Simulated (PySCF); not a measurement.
# Si3NH9: NMR shifts at several levels of theory

Aim: compute the NMR shifts of Si3NH9 (`[SiH3]N([SiH3])[SiH3]`) at several levels, and see how far they spread and what each costs.

Computed with PySCF 2.14.0, with density-fitted response routines of our own, on a single molecule in the gas phase. Atoms count from 0, in the outputs and in this text.

## Step 1: Starting geometry

13 atoms, charge 0, multiplicity 1; geometry from: GFN2-xTB. The atoms were then displaced at random by about 0.01 Å, so the start is not that level's minimum.

Bonds of the start (Å): Si0–N1 1.73, N1–Si2 1.76, N1–Si3 1.77, Si0–H4 1.49, Si0–H5 1.47, Si0–H6 1.46, Si2–H7 1.45, Si2–H8 1.44, Si2–H9 1.48, Si3–H10 1.48, Si3–H11 1.46, Si3–H12 1.41.

## Step 2: Geometry optimisation at PBE0-D3(BJ)/def2-SVP

What the job is given:

```
{"job": {"xc": "PBE0", "basis": "def2-SVP", "d3": "d3bj", "grid": 1, "shake": 0.01, "kind": "geom"}, "charge": 0, "multiplicity": 1}
Si     0.311010     1.624620     0.552810
N      0.021690     0.031470    -0.060030
Si    -1.622150    -0.509810    -0.370290
Si     1.348390    -1.134100     0.039330
H     -0.674880     2.524940    -0.119270
H      0.097310     1.694270     2.001130
H      1.670190     2.028230     0.210400
H     -2.332940     0.624980    -0.921600
H     -1.530710    -1.601130    -1.302540
H     -2.232800    -0.968340     0.893060
H      1.346760    -1.742680     1.388890
H      1.063090    -2.161280    -0.958490
H      2.540870    -0.428060    -0.242300
```

On the command line:

```sh
> OMP_NUM_THREADS=1 python probes_run.py task.json out
```

One launch serves the whole session: the jobs run in the order shown.

The program printed:

```text
step   0  E = -927.92563267  max force = 0.038469
step   1  E = -927.93351345  max force = 0.006756
step   2  E = -927.93384638  max force = 0.001869
step   3  E = -927.93386040  max force = 0.000382
optimisation converged
```

Wall time 16 s (1 thread of Arm Neoverse V2, shared host); peak memory 0.47 GiB.

The steps of the relaxation:

```
step  energy from step 0 (eV)  largest force component (eV/Å)
   0                   0.0000                          1.9782
   1                  -0.2144                          0.3474
   2                  -0.2235                          0.0961
   3                  -0.2239                          0.0196
```

Distances of close pairs at the start and the end, largest changes first:

```
   bond  before (Å)  after (Å)  change (Å)
Si3–H12       1.414      1.493      +0.079
 Si2–H8       1.438      1.492      +0.054
 Si2–H7       1.448      1.493      +0.045
 Si0–H6       1.459      1.493      +0.034
Si3–H11       1.460      1.493      +0.033
 Si0–H5       1.466      1.497      +0.031
 Si0–N1       1.731      1.758      +0.026
 Si2–H9       1.476      1.497      +0.021
```

The next job starts from the end point, and lists it.

```
                         at the end point                value
rotational constants (GHz, main isotopes)  3.054, 3.033, 1.608
                        dipole moment (D)                 0.13
```

## Step 3: NMR shieldings: PBE0/6-31G*

What the job is given:

```
{"job": {"kind": "nmr", "xc": "PBE0", "basis": "6-31G*", "pop": true}, "charge": 0, "multiplicity": 1}
Si     0.236772     1.782750     0.611010
N     -0.020244     0.144909     0.027709
Si    -1.653576    -0.395964    -0.331915
Si     1.300414    -1.014875     0.070708
H     -0.751920     2.688340    -0.046220
H      0.059881     1.897509     2.093040
H      1.629356     2.201868     0.274336
H     -2.423357     0.743279    -0.913626
H     -1.583241    -1.524874    -1.305576
H     -2.379881    -0.874678     0.886630
H      1.439725    -1.675386     1.407151
H      1.043810    -2.074242    -0.949119
H      2.578373    -0.304051    -0.228606
```

Method: GIAO PBE0/6-31G* NMR shielding, non-relativistic, gas phase.

The program printed:

```text
coarse grid: 11520 points
cycle   1  E = -928.1976450973  dE = -1.291e-01  |g| = 4.076e-01  |ddm| = 2.964e+00
cycle   2  E = -928.1380485802  dE =  5.960e-02  |g| = 6.411e-01  |ddm| = 8.312e-01
cycle   3  E = -928.2332434248  dE = -9.519e-02  |g| = 4.699e-02  |ddm| = 5.857e-01
cycle   4  E = -928.2338781068  dE = -6.347e-04  |g| = 1.017e-02  |ddm| = 7.524e-02
cycle   5  E = -928.2339177923  dE = -3.969e-05  |g| = 5.207e-04  |ddm| = 1.751e-02
cycle   6  E = -928.2339179064  dE = -1.141e-07  |g| = 1.275e-04  |ddm| = 1.145e-03
final grid: 95120 points
cycle   7  E = -928.1777841659  dE = -3.970e-06  |g| = 4.824e-03  |ddm| = 9.819e-03
cycle   8  E = -928.1777744865  dE =  9.679e-06  |g| = 8.171e-03  |ddm| = 1.007e-02
cycle   9  E = -928.1777894790  dE = -1.499e-05  |g| = 1.767e-04  |ddm| = 6.535e-03
cycle  10  E = -928.1777894910  dE = -1.199e-08  |g| = 4.192e-05  |ddm| = 3.484e-04
cycle  11  E = -928.1777894915  dE = -5.557e-10  |g| = 3.235e-06  |ddm| = 5.658e-05
converged SCF energy = -928.1777894915

GIAO shielding tensors (ppm)
atom      isotropic    diamagn.    paramagn.     s11        s22        s33       span
  0 Si     429.005     881.367    -452.362    383.368    401.654    501.993    118.626
  1 N      272.476     319.439     -46.963    268.684    269.710    279.033     10.349
  2 Si     428.587     881.527    -452.939    381.839    402.129    501.794    119.955
  3 Si     428.821     881.593    -452.772    382.533    402.193    501.735    119.202
  4 H       26.892      29.739      -2.847     23.506     25.562     31.608      8.103
  5 H       26.991      29.283      -2.292     23.522     24.949     32.502      8.980
  6 H       26.897      29.764      -2.867     23.506     25.543     31.642      8.135
  7 H       26.891      29.907      -3.016     23.508     25.536     31.629      8.121
  8 H       26.894      30.024      -3.130     23.504     25.568     31.610      8.105
  9 H       26.986      29.473      -2.488     23.508     24.945     32.503      8.995
 10 H       26.985      29.556      -2.570     23.507     24.950     32.499      8.992
 11 H       26.892      30.085      -3.193     23.502     25.568     31.606      8.104
 12 H       26.897      30.000      -3.103     23.513     25.531     31.646      8.133
```

Wall time 5.5 s (1 thread of Arm Neoverse V2, shared host); peak memory 0.5 GiB.

The references, computed at this level on geometries of the same kind, shield at (ppm): 1H TMS 31.96, 29Si TMS 418.1, 15N NH3 259.4. Their shielding less the atom's gives the shift. The references are single molecules in the gas phase, so shifts against H2O, NH3, PH3, H3PO4 or CFCl3 are not on the usual liquid scales and can be off by tens of ppm. Atoms listed in one row are averaged.

```
                        atoms                        environment  σ (ppm)  δ (ppm)
H4, H5, H6, H7, H8 and 4 more  hydrogen on a silicon bonded to N    26.92     5.04
                Si0, Si2, Si3           silicon bonded to N, 3 H    428.8    -10.7
                           N1            nitrogen bonded to 3 Si    272.5    -13.1
```

The run also stored atomic charges by several schemes (e):

```
        atoms  Mulliken    IAO  Hirshfeld  ESP fit
Si0, Si2, Si3      0.49   0.70       0.33     0.35
           N1     -0.86  -1.00      -0.34    -0.40
```

Mayer bond orders: Si0–N1 0.93, N1–Si2 0.93, N1–Si3 0.93.

## Step 4: Nuclear shieldings: PBE0/6-311+G(2d,p)

The job, as its differences from that of step 3:

```diff
@@ -1,2 +1,2 @@
-{"job": {"kind": "nmr", "xc": "PBE0", "basis": "6-31G*", "pop": true}, "charge": 0, "multiplicity": 1}
+{"job": {"kind": "nmr", "xc": "PBE0", "basis": "6-311+G(2d,p)", "pop": true}, "charge": 0, "multiplicity": 1}
 Si     0.236772     1.782750     0.611010
```

Method: GIAO PBE0/6-311+G(2d,p) NMR shielding, non-relativistic, gas phase.

The program printed:

```text
coarse grid: 11520 points
cycle   1  E = -928.2446461822  dE = -1.556e-01  |g| = 4.632e-01  |ddm| = 2.675e+00
cycle   2  E = -928.1802285813  dE =  6.442e-02  |g| = 6.882e-01  |ddm| = 6.841e-01
cycle   3  E = -928.2811569369  dE = -1.009e-01  |g| = 9.076e-02  |ddm| = 5.124e-01
cycle   4  E = -928.2829521007  dE = -1.795e-03  |g| = 1.339e-02  |ddm| = 8.422e-02
cycle   5  E = -928.2829860276  dE = -3.393e-05  |g| = 1.566e-03  |ddm| = 1.335e-02
cycle   6  E = -928.2829868966  dE = -8.691e-07  |g| = 3.220e-04  |ddm| = 2.474e-03
final grid: 95120 points
cycle   7  E = -928.2872328984  dE = -1.602e-05  |g| = 4.579e-03  |ddm| = 2.339e-02
cycle   8  E = -928.2872253365  dE =  7.562e-06  |g| = 7.511e-03  |ddm| = 7.618e-03
cycle   9  E = -928.2872369818  dE = -1.165e-05  |g| = 4.536e-04  |ddm| = 4.935e-03
cycle  10  E = -928.2872370312  dE = -4.935e-08  |g| = 5.987e-05  |ddm| = 4.875e-04
cycle  11  E = -928.2872370320  dE = -8.331e-10  |g| = 7.251e-06  |ddm| = 7.517e-05
converged SCF energy = -928.2872370320

GIAO shielding tensors (ppm)
atom      isotropic    diamagn.    paramagn.     s11        s22        s33       span
  0 Si     383.258     878.516    -495.259    333.533    348.330    467.910    134.377
  1 N      262.193     336.175     -73.983    254.524    255.319    276.736     22.212
  2 Si     382.767     878.670    -495.903    331.646    348.896    467.759    136.113
  3 Si     382.974     878.732    -495.758    332.309    348.956    467.657    135.347
  4 H       26.434      29.098      -2.664     23.279     25.116     30.906      7.627
  5 H       26.453      28.815      -2.362     23.327     24.302     31.731      8.405
  6 H       26.440      29.110      -2.670     23.284     25.098     30.938      7.655
  7 H       26.434      29.263      -2.829     23.282     25.094     30.926      7.644
  8 H       26.438      29.297      -2.858     23.271     25.136     30.907      7.636
  9 H       26.448      28.979      -2.531     23.320     24.289     31.735      8.415
 10 H       26.448      29.050      -2.602     23.319     24.294     31.732      8.413
 11 H       26.436      29.355      -2.919     23.269     25.134     30.905      7.635
 12 H       26.442      29.339      -2.897     23.290     25.090     30.946      7.655
```

Run time: 13 s. Hardware: 1 thread of Arm Neoverse V2, shared host; peak memory 0.91 GiB.

Key values: δ Si0 -38.6, N1 -0.3, H4 5.07 ppm (means over like atoms).

## Step 5: Nuclear shieldings: PBE0/def2-SVP

The job, as its differences from that of step 4:

```diff
@@ -1,2 +1,2 @@
-{"job": {"kind": "nmr", "xc": "PBE0", "basis": "6-311+G(2d,p)", "pop": true}, "charge": 0, "multiplicity": 1}
+{"job": {"kind": "nmr", "xc": "PBE0", "basis": "def2-SVP", "pop": true}, "charge": 0, "multiplicity": 1}
 Si     0.236772     1.782750     0.611010
```

Method: GIAO PBE0/def2-SVP NMR shielding, non-relativistic, gas phase.

The program printed:

```text
coarse grid: 11520 points
cycle   1  E = -927.7769710968  dE = -1.456e-01  |g| = 4.043e-01  |ddm| = 3.178e+00
cycle   2  E = -927.7227394182  dE =  5.423e-02  |g| = 6.217e-01  |ddm| = 8.564e-01
cycle   3  E = -927.8114136302  dE = -8.867e-02  |g| = 5.661e-02  |ddm| = 5.826e-01
cycle   4  E = -927.8123190742  dE = -9.054e-04  |g| = 1.041e-02  |ddm| = 8.697e-02
cycle   5  E = -927.8123588838  dE = -3.981e-05  |g| = 7.167e-04  |ddm| = 1.851e-02
cycle   6  E = -927.8123591061  dE = -2.224e-07  |g| = 1.771e-04  |ddm| = 1.640e-03
final grid: 95120 points
cycle   7  E = -927.9225285055  dE = -3.550e-06  |g| = 4.254e-03  |ddm| = 1.545e-02
cycle   8  E = -927.9225204833  dE =  8.022e-06  |g| = 7.314e-03  |ddm| = 9.370e-03
cycle   9  E = -927.9225326503  dE = -1.217e-05  |g| = 8.520e-05  |ddm| = 6.050e-03
cycle  10  E = -927.9225326527  dE = -2.437e-09  |g| = 3.271e-05  |ddm| = 2.122e-04
cycle  11  E = -927.9225326532  dE = -4.154e-10  |g| = 2.402e-06  |ddm| = 5.966e-05
converged SCF energy = -927.9225326532

GIAO shielding tensors (ppm)
atom      isotropic    diamagn.    paramagn.     s11        s22        s33       span
  0 Si     454.735     880.020    -425.284    406.525    423.688    533.993    127.469
  1 N      273.731     317.974     -44.243    267.418    268.425    285.351     17.933
  2 Si     454.211     880.204    -425.992    404.711    424.165    533.758    129.048
  3 Si     454.440     880.275    -425.835    405.416    424.243    533.661    128.245
  4 H       26.516      29.565      -3.049     23.222     25.096     31.231      8.009
  5 H       26.627      29.230      -2.603     23.287     24.488     32.107      8.820
  6 H       26.522      29.596      -3.074     23.223     25.078     31.265      8.042
  7 H       26.518      29.743      -3.225     23.227     25.073     31.253      8.026
  8 H       26.519      29.873      -3.353     23.217     25.106     31.235      8.018
  9 H       26.620      29.426      -2.806     23.272     24.481     32.107      8.834
 10 H       26.620      29.512      -2.892     23.272     24.486     32.102      8.831
 11 H       26.518      29.938      -3.421     23.216     25.105     31.232      8.016
 12 H       26.525      29.847      -3.323     23.233     25.070     31.272      8.039
```

Wall time 6.7 s (1 thread of Arm Neoverse V2, shared host); peak memory 0.61 GiB.

This run: δ Si0 -47.3, N1 -3.9, H4 4.79 ppm (means over like atoms).

## Step 6: Nuclear shieldings: PBE0/def2-TZVP

The job, as its differences from that of step 5:

```diff
@@ -1,2 +1,2 @@
-{"job": {"kind": "nmr", "xc": "PBE0", "basis": "def2-SVP", "pop": true}, "charge": 0, "multiplicity": 1}
+{"job": {"kind": "nmr", "xc": "PBE0", "basis": "def2-TZVP", "pop": true}, "charge": 0, "multiplicity": 1}
 Si     0.236772     1.782750     0.611010
```

Method: GIAO PBE0/def2-TZVP NMR shielding, non-relativistic, gas phase.

The program printed:

```text
coarse grid: 11520 points
cycle   1  E = -928.2644804630  dE = -1.513e-01  |g| = 4.497e-01  |ddm| = 2.527e+00
cycle   2  E = -928.1984379367  dE =  6.604e-02  |g| = 6.912e-01  |ddm| = 6.354e-01
cycle   3  E = -928.3020221257  dE = -1.036e-01  |g| = 7.428e-02  |ddm| = 4.431e-01
cycle   4  E = -928.3032580858  dE = -1.236e-03  |g| = 1.331e-02  |ddm| = 6.258e-02
cycle   5  E = -928.3032945802  dE = -3.649e-05  |g| = 1.295e-03  |ddm| = 1.341e-02
cycle   6  E = -928.3032952019  dE = -6.217e-07  |g| = 2.981e-04  |ddm| = 1.938e-03
final grid: 95120 points
cycle   7  E = -928.2990467103  dE = -1.269e-05  |g| = 4.881e-03  |ddm| = 1.665e-02
cycle   8  E = -928.2990384974  dE =  8.213e-06  |g| = 7.869e-03  |ddm| = 6.553e-03
cycle   9  E = -928.2990512377  dE = -1.274e-05  |g| = 5.198e-04  |ddm| = 4.343e-03
cycle  10  E = -928.2990512997  dE = -6.194e-08  |g| = 4.552e-05  |ddm| = 4.801e-04
cycle  11  E = -928.2990513003  dE = -6.178e-10  |g| = 8.469e-06  |ddm| = 5.772e-05
converged SCF energy = -928.2990513003

GIAO shielding tensors (ppm)
atom      isotropic    diamagn.    paramagn.     s11        s22        s33       span
  0 Si     371.947     878.120    -506.173    322.625    335.129    458.086    135.461
  1 N      260.052     304.257     -44.205    252.742    253.528    273.886     21.144
  2 Si     371.469     878.363    -506.894    320.780    335.677    457.951    137.170
  3 Si     371.666     878.464    -506.798    321.416    335.733    457.849    136.433
  4 H       26.394      29.513      -3.119     23.370     24.957     30.855      7.485
  5 H       26.475      29.246      -2.771     23.457     24.337     31.631      8.173
  6 H       26.401      29.560      -3.159     23.375     24.942     30.887      7.511
  7 H       26.396      29.672      -3.277     23.374     24.940     30.874      7.499
  8 H       26.397      29.845      -3.448     23.360     24.973     30.858      7.498
  9 H       26.469      29.436      -2.967     23.450     24.322     31.634      8.184
 10 H       26.469      29.521      -3.052     23.449     24.326     31.631      8.182
 11 H       26.395      29.903      -3.509     23.358     24.972     30.855      7.498
 12 H       26.404      29.786      -3.383     23.381     24.936     30.893      7.512
```

Run time: 16 s. Hardware: 1 thread of Arm Neoverse V2, shared host; peak memory 0.94 GiB.

In short: δ Si0 -40.1, N1 5.9, H4 5.06 ppm (means over like atoms).

## Step 7: Shielding tensors: PBE0/cc-pVDZ

The job, as its differences from that of step 6:

```diff
@@ -1,2 +1,2 @@
-{"job": {"kind": "nmr", "xc": "PBE0", "basis": "def2-TZVP", "pop": true}, "charge": 0, "multiplicity": 1}
+{"job": {"kind": "nmr", "xc": "PBE0", "basis": "cc-pVDZ", "pop": true}, "charge": 0, "multiplicity": 1}
 Si     0.236772     1.782750     0.611010
```

With the program's defaults for keys left out, this is: GIAO PBE0/cc-pVDZ NMR shielding, non-relativistic, gas phase.

The program printed:

```text
coarse grid: 11520 points
cycle   1  E = -928.1709608232  dE = -7.262e-02  |g| = 4.039e-01  |ddm| = 5.854e+00
cycle   2  E = -928.1132205736  dE =  5.774e-02  |g| = 6.344e-01  |ddm| = 1.424e+00
cycle   3  E = -928.2054258980  dE = -9.221e-02  |g| = 5.561e-02  |ddm| = 8.336e-01
cycle   4  E = -928.2063206455  dE = -8.947e-04  |g| = 1.042e-02  |ddm| = 1.438e-01
cycle   5  E = -928.2063622704  dE = -4.162e-05  |g| = 6.757e-04  |ddm| = 4.115e-02
cycle   6  E = -928.2063624640  dE = -1.936e-07  |g| = 2.100e-04  |ddm| = 2.780e-03
final grid: 95120 points
cycle   7  E = -928.2236659366  dE = -2.042e-06  |g| = 4.573e-03  |ddm| = 2.427e-02
cycle   8  E = -928.2236560594  dE =  9.877e-06  |g| = 8.032e-03  |ddm| = 1.592e-02
cycle   9  E = -928.2236707728  dE = -1.471e-05  |g| = 5.449e-05  |ddm| = 1.013e-02
cycle  10  E = -928.2236707737  dE = -9.313e-10  |g| = 2.345e-05  |ddm| = 1.630e-04
converged SCF energy = -928.2236707737

GIAO shielding tensors (ppm)
atom      isotropic    diamagn.    paramagn.     s11        s22        s33       span
  0 Si     452.329     881.643    -429.315    404.353    425.143    527.490    123.137
  1 N      276.457     307.019     -30.562    270.976    271.987    286.407     15.432
  2 Si     451.873     881.809    -429.936    402.671    425.630    527.319    124.649
  3 Si     452.117     881.876    -429.759    403.402    425.693    527.257    123.856
  4 H       26.467      29.622      -3.155     22.988     25.062     31.350      8.362
  5 H       26.564      29.255      -2.691     23.115     24.336     32.241      9.126
  6 H       26.473      29.655      -3.182     22.992     25.044     31.383      8.391
  7 H       26.467      29.782      -3.315     22.993     25.038     31.371      8.378
  8 H       26.469      29.920      -3.451     22.978     25.076     31.352      8.374
  9 H       26.556      29.439      -2.883     23.101     24.327     32.239      9.138
 10 H       26.556      29.520      -2.964     23.100     24.332     32.236      9.136
 11 H       26.467      29.978      -3.512     22.977     25.075     31.348      8.371
 12 H       26.475      29.883      -3.408     23.001     25.034     31.389      8.388
```

It took 7 s on 1 thread of Arm Neoverse V2, shared host; peak memory 0.64 GiB.

Key values: δ Si0 -33.5, N1 -3.3, H4 4.79 ppm (means over like atoms).

## Step 8: Shielding tensors: PBE0/cc-pVTZ

The job, as its differences from that of step 7:

```diff
@@ -1,2 +1,2 @@
-{"job": {"kind": "nmr", "xc": "PBE0", "basis": "cc-pVDZ", "pop": true}, "charge": 0, "multiplicity": 1}
+{"job": {"kind": "nmr", "xc": "PBE0", "basis": "cc-pVTZ", "pop": true}, "charge": 0, "multiplicity": 1}
 Si     0.236772     1.782750     0.611010
```

Method: GIAO PBE0/cc-pVTZ NMR shielding, non-relativistic, gas phase.

The program printed:

```text
coarse grid: 11520 points
cycle   1  E = -928.2466094295  dE = -1.348e-01  |g| = 4.499e-01  |ddm| = 6.108e+00
cycle   2  E = -928.1791004678  dE =  6.751e-02  |g| = 6.968e-01  |ddm| = 1.339e+00
cycle   3  E = -928.2848126818  dE = -1.057e-01  |g| = 7.239e-02  |ddm| = 8.381e-01
cycle   4  E = -928.2860434641  dE = -1.231e-03  |g| = 1.298e-02  |ddm| = 1.175e-01
cycle   5  E = -928.2860851217  dE = -4.166e-05  |g| = 1.446e-03  |ddm| = 2.945e-02
cycle   6  E = -928.2860859388  dE = -8.171e-07  |g| = 2.727e-04  |ddm| = 4.512e-03
final grid: 95120 points
cycle   7  E = -928.3001819610  dE = -1.830e-05  |g| = 5.055e-03  |ddm| = 5.160e-02
cycle   8  E = -928.3001725204  dE =  9.441e-06  |g| = 8.365e-03  |ddm| = 1.512e-02
cycle   9  E = -928.3001870035  dE = -1.448e-05  |g| = 4.134e-04  |ddm| = 9.649e-03
cycle  10  E = -928.3001870487  dE = -4.521e-08  |g| = 6.218e-05  |ddm| = 8.652e-04
cycle  11  E = -928.3001870499  dE = -1.162e-09  |g| = 7.935e-06  |ddm| = 1.366e-04
cycle  12  E = -928.3001870499  dE = -1.546e-11  |g| = 2.559e-06  |ddm| = 1.586e-05
converged SCF energy = -928.3001870499

GIAO shielding tensors (ppm)
atom      isotropic    diamagn.    paramagn.     s11        s22        s33       span
  0 Si     391.494     886.158    -494.664    340.648    353.617    480.217    139.569
  1 N      266.843     300.500     -33.657    259.581    260.381    280.567     20.986
  2 Si     390.992     886.366    -495.374    338.814    354.093    480.068    141.254
  3 Si     391.175     886.444    -495.268    339.422    354.145    479.958    140.536
  4 H       26.415      29.621      -3.205     23.275     24.973     30.999      7.724
  5 H       26.477      29.404      -2.927     23.337     24.306     31.787      8.450
  6 H       26.423      29.679      -3.256     23.280     24.957     31.032      7.752
  7 H       26.417      29.787      -3.369     23.279     24.955     31.018      7.739
  8 H       26.419      29.997      -3.578     23.265     24.990     31.002      7.737
  9 H       26.470      29.613      -3.143     23.330     24.293     31.789      8.459
 10 H       26.471      29.706      -3.235     23.329     24.297     31.786      8.457
 11 H       26.417      30.059      -3.643     23.262     24.989     30.999      7.737
 12 H       26.425      29.914      -3.488     23.287     24.952     31.038      7.751
```

Run time: 26 s. Hardware: 1 thread of Arm Neoverse V2, shared host; peak memory 1 GiB.

Key values: δ Si0 -31.2, N1 -0.1, H4 4.85 ppm (means over like atoms).

(Part 1 of 2 ends here.)
